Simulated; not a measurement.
**AlClH6Si2: energies of removing a hydrogen, by script**

Aim: energies of removing a hydrogen, for AlClH6Si2, run from a script.

Program: an electronic-structure code, driven from Python. Level of theory: PBE0+D3(BJ)/def2-TZVPP. These are calculated values, not measurements.

### Step 1. The structure

Bond lengths: Al1–Si2 2.292 Å, Si2–Si3 2.209 Å, Si3–Cl4 2.134 Å, Al1–H5 1.639 Å, Al1–H6 1.648 Å, Si2–H7 1.476 Å, Si2–H8 1.438 Å, Si3–H9 1.509 Å, Si3–H10 1.508 Å. Angles (14 of 15 angles, heavy atoms first): Al1–Si2–Si3 108.5°, Si2–Si3–Cl4 111.7°, Al1–Si2–H7 110.1°, Al1–Si2–H8 110.9°, Si3–Si2–H7 108.6°, Si3–Si2–H8 108.5°, Si2–Al1–H5 122.0°, Si2–Al1–H6 121.7°, Si2–Si3–H9 111.5°, Si2–Si3–H10 110.1°, Cl4–Si3–H9 109.9°, Cl4–Si3–H10 107.0°, H7–Si2–H8 110.0°, H5–Al1–H6 116.2°.

The script holds or builds the structure itself.

### Step 2. The script

Contents of bde_alclh6si2.py:

```python
"""X-H bond energies of AlClH6Si2 without relaxation."""

import dft as az
from ase import Atoms


def energy_of(molecule, charge=0, unpaired=0):
    calc = molecule.calculation().basis(gaussian="def2-TZVPP").functional("pbe0", dispersion="d3bj")
    if charge:
        calc = calc.charge(charge)
    if unpaired:
        calc = calc.spin("collinear", total=unpaired)
    report = calc.run().report
    if report["published_state_doubts"]:
        print("  doubts:", report["published_state_doubts"])
    return report["free_energy_ev"]

def without(molecule, index):
    rest = az.Crystal.molecule()
    for i, site in enumerate(molecule.cartesian_sites):
        if i != index:
            rest = rest.atom(site.symbol, site.position_ang)
    return rest


def main() -> None:
    atoms = Atoms(["Al", "Si", "Si", "Cl", "H", "H", "H", "H", "H", "H"], positions=[
        (-1.8207, 0.4134, -0.8464),
        (-0.1529, -0.9784, -0.1163),
        (1.4253, 0.2485, 0.8228),
        (2.3003, 1.6075, -0.5707),
        (-2.2502, 0.5017, -2.4253),
        (-2.6364, 1.4047, 0.1871),
        (0.4347, -1.7086, -1.2565),
        (-0.6511, -1.909, 0.8607),
        (0.8989, 1.0062, 2.0163),
        (2.5353, -0.6373, 1.3312),
    ])
    system = az.Crystal.molecule_from_ase(atoms)

    whole = energy_of(system, 0)
    hydrogen = energy_of(az.Crystal.molecule().atom("H", (0, 0, 0)), 0, 1)
    print(f"E(molecule) = {whole:.5f} eV, E(H) = {hydrogen:.5f} eV")
    for index in [5, 7, 9]:
        radical = energy_of(without(system, index), 0, 1)
        print(f"H{index}: homolysis {(radical + hydrogen - whole):.3f} eV")
        anion = energy_of(without(system, index), -1)
        print(f"H{index}: loss of a proton {(anion - whole):.3f} eV")


if __name__ == "__main__":
    main()
```

### Step 3. What the engine is handed

The package turns the script's settings into the engine's input (first run):

```yaml
crystal:
  periodic: [false, false, false]
  atoms:
    - { symbol: Al, position_ang: [-1.8207, 0.4134, -0.8464] }
    - { symbol: Si, position_ang: [-0.1529, -0.9784, -0.1163] }
    - { symbol: Si, position_ang: [1.4253, 0.2485, 0.8228] }
    - { symbol: Cl, position_ang: [2.3003, 1.6075, -0.5707] }
    - { symbol: H, position_ang: [-2.2502, 0.5017, -2.4253] }
    - { symbol: H, position_ang: [-2.6364, 1.4047, 0.1871] }
    - { symbol: H, position_ang: [0.4347, -1.7086, -1.2565] }
    - { symbol: H, position_ang: [-0.6511, -1.909, 0.8607] }
    - { symbol: H, position_ang: [0.8989, 1.0062, 2.0163] }
    - { symbol: H, position_ang: [2.5353, -0.6373, 1.3312] }
basis:
  gaussian:
    orbitals: def2-TZVPP
hamiltonian:
  xc: pbe0
  dispersion: d3bj
```

### Step 4. Launch

Started as:

```
$ python bde_alclh6si2.py
```

Log:

```text
E(molecule) = -34960.31588 eV, E(H) = -13.63389 eV
H5: homolysis 3.504 eV
H5: loss of a proton 16.292 eV
H7: homolysis 3.539 eV
H7: loss of a proton 14.787 eV
H9: homolysis 3.719 eV
H9: loss of a proton 15.688 eV
```

Wall time 1.9 min (1 thread of Arm Neoverse V1, shared host); peak memory 0.9 GiB.

### Step 5. What changed from run to run

The engine's inputs for some of the other runs:

Run 3, against run 1:

```diff
@@ -9 +8,0 @@
-    - { symbol: H, position_ang: [-2.6364, 1.4047, 0.1871] }
@@ -19,0 +19,3 @@
+magnetization:
+  spin_polarized: true
+  initial_magnetization: 1.0
```

Run 4, against run 1:

```diff
@@ -9 +8,0 @@
-    - { symbol: H, position_ang: [-2.6364, 1.4047, 0.1871] }
@@ -19,0 +19 @@
+total_charge: -1.0
```

Run 7, against run 1:

```diff
@@ -13 +12,0 @@
-    - { symbol: H, position_ang: [2.5353, -0.6373, 1.3312] }
@@ -19,0 +19,3 @@
+magnetization:
+  spin_polarized: true
+  initial_magnetization: 1.0
```

### Step 6. What the script built

Run 8 starts from these 9 atoms:

```xyz
9

Al   -1.821    0.413   -0.846
Si   -0.153   -0.978   -0.116
Si    1.425    0.248    0.823
Cl    2.300    1.607   -0.571
H    -2.250    0.502   -2.425
H    -2.636    1.405    0.187
H     0.435   -1.709   -1.256
H    -0.651   -1.909    0.861
H     0.899    1.006    2.016
```

### Step 7. The runs side by side

From the records of these 8 runs:

| run | system | unpaired or total moment | energy (eV) | <S²> | SCF cycles | CPU time (s) |
| --- | --- | --- | --- | --- | --- | --- |
| 1 | AlClH6Si2 | not set | -34960.3159 | 0.00 | 16 | 11 |
| 2 | H | 1 | -13.6339 | 0.75 | 8 | 0.05 |
| 3 | AlClH5Si2 | 1 | -34943.1779 | 0.75 | 23 | 27 |
| 4 | AlClH5Si2, charge -1 | not set | -34944.0234 | 0.00 | 20 | 11 |
| 5 | AlClH5Si2 | 1 | -34943.1425 | 0.76 | 20 | 24 |
| 6 | AlClH5Si2, charge -1 | not set | -34945.5294 | 0.00 | 16 | 9.4 |
| 7 | AlClH5Si2 | 1 | -34942.9627 | 0.76 | 19 | 23 |
| 8 | AlClH5Si2, charge -1 | not set | -34944.6278 | 0.00 | 17 | 9.8 |

Totals carry meaning only in balanced differences at one level of theory.

### Step 8. What came out

| quantity | value |
| --- | --- |
| weakest bond to hydrogen among those tried (homolysis) | H5 (counted from 0), 3.504 eV |
| easiest loss of a proton among those tried | H7, 14.787 eV |
| runs compared | 8 |

**Reading.** The fragments aren't relaxed and zero-point energy is left out, so these aren't bond dissociation enthalpies. Losing a bare proton in the gas phase costs far more than homolysis, as charges must be parted. All 8 runs converged, in 8 to 23 cycles. What to keep in mind:
- The geometry is a force-field or estimated start, not a minimum of this method, and the basis set is short of its limit. All parts are taken at fixed geometry, without zero-point energy.
- Anions want diffuse functions, which this basis lacks.
